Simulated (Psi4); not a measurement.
**CH6AlFSi (SMILES C[SiH2][AlH][F]) at PBE/6-311+G(d,p)**

Aim: the vertical electron affinity of CH6AlFSi at PBE/6-311+G**, from 2 runs. 

Program for the calculation: Psi4 1.11.

4 further runs of the same task are left out: 4 that didn't finish. Runs told in other sessions of the task aren't counted.

**1. The molecule**

The species is CH6AlFSi (10 atoms), meant as a singlet with charge 0. As SMILES, `C[SiH2][AlH][F]`. The shape is that of a PBE0-D4/def2-TZVP optimisation. This is one conformer, not always the lowest.

Bond lengths: C1–Si2 1.882 Å, Si2–Al3 2.453 Å, Al3–F4 1.655 Å, C1–H5 1.092 Å, C1–H6 1.092 Å, C1–H7 1.092 Å, Si2–H8 1.493 Å, Si2–H9 1.493 Å, Al3–H10 1.586 Å. Some angles: C1–Si2–Al3 113.1°, Si2–Al3–F4 117.3°, C1–Si2–H8 109.7°, C1–Si2–H9 109.6°, Al3–Si2–H8 109.0°, Al3–Si2–H9 108.9°, Si2–C1–H5 110.6°, Si2–C1–H6 111.0°, Si2–C1–H7 111.0°, Si2–Al3–H10 127.4°.

**2. A single-point energy at PBE/6-311+G(d,p)**

job.dat reads:

```
memory 1600 mb

molecule mol {
  0 1
  C      0.209300     1.522100    -0.549700
  Si    -0.487300     0.185700     0.578100
  Al     0.320500    -2.061900     0.018500
  F     -0.271300    -3.324400     0.910100
  H     -0.171000     2.504900    -0.262800
  H     -0.069900     1.340800    -1.589900
  H      1.299800     1.551100    -0.495300
  H     -1.978700     0.198000     0.509600
  H     -0.129200     0.490400     1.995500
  H      1.361100    -2.457900    -1.111000
  units angstrom
  symmetry c1
}

set basis 6-311+G**
set puream true
set scf_type pk
set dft_radial_points 99
set dft_spherical_points 590

result, w = energy('pbe', return_wfn=True)
print_variables()
```

Run with:

```
$ psi4 -n 1 job.dat job.out
```

job.out (excerpt; [...] marks lines left out):

```text
[...]
  Running in c1 symmetry.
[...]
  Nuclear repulsion =  191.941246076337649
[...]
  Multiplicity = 1
[...]
  Nalpha       = 24
  Nbeta        = 24
[...]
    Number of basis functions: 140
[...]
   @RKS iter   1:  -672.63605600007793   -2.76498e-01   7.77883e-03 ADIIS/DIIS
[...]
   @RKS iter   9:  -673.15463473979128   -7.13598e-08   6.09918e-07 DIIS
[...]
    Orbital Energies [Eh]
    ---------------------
    Doubly Occupied:
       1A    -65.382147     2A    -55.383805     3A    -24.213717
       4A     -9.877839     5A     -5.042197     6A     -3.946833
       7A     -3.452258     8A     -3.452161     9A     -3.451796
      10A     -2.554604    11A     -2.548140    12A     -2.544621
      13A     -1.043971    14A     -0.643493    15A     -0.468725
      16A     -0.404478    17A     -0.376120    18A     -0.374150
      19A     -0.350016    20A     -0.349014    21A     -0.318418
      22A     -0.301533    23A     -0.297591    24A     -0.238266
[...]
  @RKS Final Energy:  -673.15463473979128
   => Energetics <=
    Nuclear Repulsion Energy =            191.9412460763376487
    One-Electron Energy =               -1315.4504105910950784
    Two-Electron Energy =                 507.6508034601152985
    DFT Exchange-Correlation Energy =     -57.2962736851491314
    Empirical Dispersion Energy =           0.0000000000000000
    VV10 Nonlocal Energy =                  0.0000000000000000
    Total Energy =                       -673.1546347397912768
[...]
 Multipole Moments:
 ------------------------------------------------------------------------------------
     Multipole            Electronic (a.u.)      Nuclear  (a.u.)        Total (a.u.)
 ------------------------------------------------------------------------------------
 L = 1.  Multiply by 2.5417464519 to convert [e a0] to [Debye]
 Dipole X            :         -0.2903062            0.5408093            0.2505031
 Dipole Y            :        -11.4392295           12.2152278            0.7759983
 Dipole Z            :          2.4049076           -2.8410286           -0.4361210
 Magnitude           :                                                    0.9247306
[...]
```

Wall time 25 s (1 thread of Intel Xeon 6975P-C (Granite Rapids), shared host); peak memory 1.1 GiB.

**3. The doublet anion**

calc.dat reads:

```
memory 1600 MB

molecule mol {
  -1 2
  C      0.209300     1.522100    -0.549700
  Si    -0.487300     0.185700     0.578100
  Al     0.320500    -2.061900     0.018500
  F     -0.271300    -3.324400     0.910100
  H     -0.171000     2.504900    -0.262800
  H     -0.069900     1.340800    -1.589900
  H      1.299800     1.551100    -0.495300
  H     -1.978700     0.198000     0.509600
  H     -0.129200     0.490400     1.995500
  H      1.361100    -2.457900    -1.111000
  units angstrom
  symmetry c1
}

set {
  reference            uks
  puream               true
  scf_type             pk
  dft_radial_points    99
  dft_spherical_points 590
  maxiter              100
}

energy('pbe/6-311+G**')
print_variables()
```

Run with:

```
$ psi4 calc.dat calc.out -n 1
```

calc.out (excerpt; [...] marks lines left out):

```text
[...]
  Running in c1 symmetry.
[...]
  Nuclear repulsion =  191.941246076337649
[...]
  Multiplicity = 2
[...]
  Nalpha       = 25
  Nbeta        = 24
[...]
    Number of basis functions: 140
[...]
   @UKS iter   1:  -672.55609169538900   -1.96533e-01   8.07961e-03 DIIS/ADIIS
[...]
   @UKS iter  10:  -673.16506397275941   -5.83029e-08   6.76722e-07 DIIS
[...]
   @S^2 Observed:                7.537200415E-01
[...]
    Orbital Energies [Eh]
    ---------------------
    Alpha Occupied:
       1A    -65.218101     2A    -55.168091     3A    -24.026106
       4A     -9.736781     5A     -4.877085     6A     -3.732323
       7A     -3.287522     8A     -3.287419     9A     -3.286048
      10A     -2.337340    11A     -2.334824    12A     -2.331794
      13A     -0.859264    14A     -0.502230    15A     -0.307080
      16A     -0.236120    17A     -0.235194    18A     -0.219940
      19A     -0.167932    20A     -0.167208    21A     -0.147834
      22A     -0.144241    23A     -0.133525    24A     -0.058826
      25A      0.067772
    Alpha Virtual:
[...]
  @UKS Final Energy:  -673.16506397275941
   => Energetics <=
    Nuclear Repulsion Energy =            191.9412460763376487
    One-Electron Energy =               -1323.8771891051719649
    Two-Electron Energy =                 516.2477804632126208
    DFT Exchange-Correlation Energy =     -57.4769014071376603
    Empirical Dispersion Energy =           0.0000000000000000
    VV10 Nonlocal Energy =                  0.0000000000000000
    Total Energy =                       -673.1650639727594125
  UHF NO Occupations:
  HONO-2 :   23  A 1.9998511
  HONO-1 :   24  A 1.9983808
[...]
 Multipole Moments:
 ------------------------------------------------------------------------------------
     Multipole            Electronic (a.u.)      Nuclear  (a.u.)        Total (a.u.)
 ------------------------------------------------------------------------------------
 L = 1.  Multiply by 2.5417464519 to convert [e a0] to [Debye]
 Dipole X            :         -0.9154005            0.5408093           -0.3745912
 Dipole Y            :        -10.4922593           12.2152278            1.7229685
 Dipole Z            :          2.9894826           -2.8410286            0.1484540
 Magnitude           :                                                    1.7694569
[...]
```

It took 37 s on 1 thread of Intel Xeon 6975P-C (Granite Rapids), shared host; peak memory 1.1 GiB.

**4. Summary of results**

At PBE/6-311+G**:

| quantity | value |
| --- | --- |
| singlet CH6AlFSi: total energy | -673.15463 Eh |
| singlet CH6AlFSi: dipole moment | 2.35 D |
| singlet CH6AlFSi: HOMO energy | -6.48 eV |
| singlet CH6AlFSi: LUMO energy | -2.44 eV |
| singlet CH6AlFSi: HOMO–LUMO gap | 4.04 eV |
| doublet anion: total energy | -673.16506 Eh |
| doublet anion: HOMO energy (highest over α and β) | 1.84 eV |
| doublet anion: LUMO energy (lowest over α and β) | 2.40 eV |
| doublet anion: ⟨S²⟩ | 0.754 |
| vertical electron affinity (to the doublet anion) | 0.284 eV |

At fixed nuclei the extra electron is bound by 0.28 eV (6.5 kcal/mol). The HOMO (doublet anion) lies at positive energy, 1.84 eV, from the functional's self-interaction, a short basis or an electron that isn't bound; only total energies against the neutral tell.
